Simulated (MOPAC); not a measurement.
# C2H2N2Se (SMILES c1nc[se]n1) at PM6-D3H4X (COSMO hexane)

What is the energy difference between two shapes of C2H2N2Se at PM6-D3H4X (COSMO hexane)? 

Program for the calculation: MOPAC 23.2.5.

4 further runs of the same task are left out: 1 that didn't finish, 3 set aside as unsound or not needed.

**1. The structure to begin with**

C2H2N2Se: 7 atoms, total charge 0, spin state singlet. SMILES: `c1nc[se]n1`. Geometry: a GFN2-xTB relaxation, a rough one for these elements and not checked as a minimum.

Bond lengths: C1–N2 1.346 Å, N2–C3 1.287 Å, C3–Se4 1.870 Å, C1–N5 1.300 Å, Se4–N5 1.774 Å, C1–H6 1.077 Å, C3–H7 1.075 Å. Angles: C1–N2–C3 111.2°, N2–C1–N5 120.9°, N2–C3–Se4 112.4°, C3–Se4–N5 85.7°, C1–N5–Se4 109.9°, N2–C1–H6 119.3°, N5–C1–H6 119.9°, N2–C3–H7 123.2°, Se4–C3–H7 124.4°.

**2. The energy at PM6-D3H4X (COSMO hexane)**

The input, run.mop:

```
PM6-D3H4X DISP 1SCF MULLIK EPS=1.88 AUX(PRECISION=6) THREADS=1
energy of C2H2N2Se

C
N 1 r2
C 2 r3 1 a3
Se 3 r4 2 a4 1 d4
N 1 r5 2 a5 3 d5
H 1 r6 5 a6 4 d6
H 3 r7 2 a7 1 d7

r2 1.345835
r3 1.287119
a3 111.178130
r4 1.870040
a4 112.409250
d4 0.022260
r5 1.300064
a5 120.850810
d5 0.044090
r6 1.076953
a6 119.877740
d6 179.981210
r7 1.074557
a7 123.189260
d7 -179.964440
```

Run with:

```sh
$ mopac run.mop
```

run.out (excerpt; [...] marks lines left out):

```text
MOPAC v23.2.5
PM6-D3H4X CALCULATION RESULTS
[...]
           Empirical Formula: C2 H2 N2 Se  =     7 atoms
      MOLECULAR POINT GROUP   :   Cs
[...]
     SCF FIELD WAS ACHIEVED
[...]
                              SUM =         71.88279 KCAL/MOL = FINAL HEAT OF FORMATION
          VAN DER WAALS AREA      =        107.71 SQUARE ANGSTROMS
          TOTAL ENERGY            =       -770.44051 EV
          ELECTRONIC ENERGY       =      -1827.02040 EV
          CORE-CORE REPULSION     =       1056.57989 EV
          DIELECTRIC ENERGY       =         -0.11930 EV
          COSMO AREA              =        107.71 SQUARE ANGSTROMS
          COSMO VOLUME            =         96.30 CUBIC ANGSTROMS
          IONIZATION POTENTIAL    =          9.728782 EV
          HOMO LUMO ENERGIES (EV) =         -9.729 -0.832
          NO. OF FILLED LEVELS    =         13
[...]
                             CARTESIAN COORDINATES
   1    C        0.000000000     0.000000000     0.000000000
   2    N        1.345835000     0.000000000     0.000000000
   3    C        1.810830772     1.200189257     0.000000000
   4   Se        0.456316528     2.489507026     0.000671666
   5    N       -0.666678527     1.116111736    -0.000858866
   6    H       -0.526573250    -0.939440366    -0.000419035
   7    H        2.861862543     1.423806455    -0.000558117
           Empirical Formula: C2 H2 N2 Se  =     7 atoms
      MOLECULAR POINT GROUP   :   Cs
[...]
              NET ATOMIC CHARGES AND DIPOLE CONTRIBUTIONS
  ATOM NO.   TYPE          CHARGE      No. of ELECS.   s-Pop       p-Pop
    1          C           0.061535        3.9385     1.11078     2.82769
    2          N          -0.305632        5.3056     1.68211     3.62352
    3          C          -0.113629        4.1136     1.15829     2.95534
    4         Se           0.352566        5.6474     1.97646     3.67098
    5          N          -0.402634        5.4026     1.74886     3.65378
    6          H           0.205928        0.7941     0.79407
    7          H           0.201866        0.7981     0.79813
 DIPOLE           X         Y         Z       TOTAL
 POINT-CHG.     1.352     1.854     0.002     2.294
 HYBRID         0.367    -0.030     0.001     0.368
 SUM            1.719     1.823     0.003     2.506
[...]
 * JOB ENDED NORMALLY *
[...]
```

Wall time 0.04 s (1 thread of Arm Neoverse N1, shared host).

**3. The distorted shape, same level**

The input, job.mop:

```
pm6-d3h4x eps=1.88 disp mullik 1scf threads=1 aux(precision=6)


C
N 1 r2
C 2 r3 1 a3
Se 3 r4 2 a4 1 d4
N 1 r5 2 a5 3 d5
H 1 r6 5 a6 4 d6
H 3 r7 2 a7 1 d7

r2 1.397677
r3 1.157999
a3 116.119820
r4 1.870040
a4 112.409270
d4 0.022260
r5 1.300064
a5 115.909100
d5 0.042080
r6 1.076953
a6 119.877740
d6 179.981210
r7 1.074557
a7 123.189250
d7 -179.964440
```

Run with:

```sh
$ mopac job.mop
```

job.out (excerpt; [...] marks lines left out):

```text
MOPAC v23.2.5
PM6-D3H4X CALCULATION RESULTS
[...]
           Empirical Formula: C2 H2 N2 Se  =     7 atoms
      MOLECULAR POINT GROUP   :   Cs
[...]
     SCF FIELD WAS ACHIEVED
[...]
                              SUM =         92.37574 KCAL/MOL = FINAL HEAT OF FORMATION
          VAN DER WAALS AREA      =        107.23 SQUARE ANGSTROMS
          TOTAL ENERGY            =       -769.55186 EV
          ELECTRONIC ENERGY       =      -1838.91374 EV
          CORE-CORE REPULSION     =       1069.36187 EV
          DIELECTRIC ENERGY       =         -0.10296 EV
          COSMO AREA              =        107.23 SQUARE ANGSTROMS
          COSMO VOLUME            =         95.75 CUBIC ANGSTROMS
          IONIZATION POTENTIAL    =          9.500274 EV
          HOMO LUMO ENERGIES (EV) =         -9.500 -0.526
          NO. OF FILLED LEVELS    =         13
[...]
                             CARTESIAN COORDINATES
   1    C        0.000000000     0.000000000     0.000000000
   2    N        1.397677000     0.000000000     0.000000000
   3    C        1.907485820     1.039738742     0.000000000
   4   Se        0.669071198     2.440944784     0.000671665
   5    N       -0.568056016     1.169392162    -0.000858842
   6    H       -0.605541396    -0.890588124    -0.000419026
   7    H        2.973873607     1.171986701    -0.000558117
           Empirical Formula: C2 H2 N2 Se  =     7 atoms
      MOLECULAR POINT GROUP   :   Cs
[...]
              NET ATOMIC CHARGES AND DIPOLE CONTRIBUTIONS
  ATOM NO.   TYPE          CHARGE      No. of ELECS.   s-Pop       p-Pop
    1          C           0.060605        3.9394     1.13016     2.80924
    2          N          -0.264843        5.2648     1.62131     3.64354
    3          C          -0.104972        4.1050     1.12231     2.98267
    4         Se           0.269811        5.7302     1.97838     3.75181
    5          N          -0.382954        5.3830     1.74367     3.63928
    6          H           0.207250        0.7928     0.79275
    7          H           0.215104        0.7849     0.78490
 DIPOLE           X         Y         Z       TOTAL
 POINT-CHG.     1.642     0.812     0.001     1.832
 HYBRID         0.338    -0.105     0.001     0.354
 SUM            1.980     0.708     0.002     2.102
[...]
 * JOB ENDED NORMALLY *
[...]
```

Run time: 0.04 s. Hardware: 1 thread of Arm Neoverse N1, shared host.

**4. Outcome**

At PM6-D3H4X (COSMO hexane):

| quantity | value |
| --- | --- |
| first shape: total energy | -28.31317 Eh |
| first shape: dipole moment | 2.51 D |
| first shape: HOMO energy | -9.73 eV |
| first shape: LUMO energy | -0.83 eV |
| first shape: HOMO–LUMO gap | 8.90 eV |
| first shape: dispersion energy | -1.09 kJ/mol |
| first shape: heat of formation | 71.9 kcal/mol |
| distorted shape: total energy | -28.28051 Eh |
| distorted shape: dipole moment | 2.10 D |
| distorted shape: HOMO energy | -9.50 eV |
| distorted shape: LUMO energy | -0.53 eV |
| distorted shape: HOMO–LUMO gap | 8.97 eV |
| distorted shape: dispersion energy | -1.09 kJ/mol |
| distorted shape: heat of formation | 92.4 kcal/mol |
| energy change with the atoms displaced | 0.889 eV |

What this shows: With the atoms displaced the energy rises by 0.89 eV (85.7 kJ/mol). The first shape isn't relaxed at this level, so the change isn't measured from a minimum. Mulliken charges (first shape) run from -0.47 on N5 to +0.35 on Se4. Mulliken charges (distorted shape) run from -0.45 on N5 to +0.28 on H7.
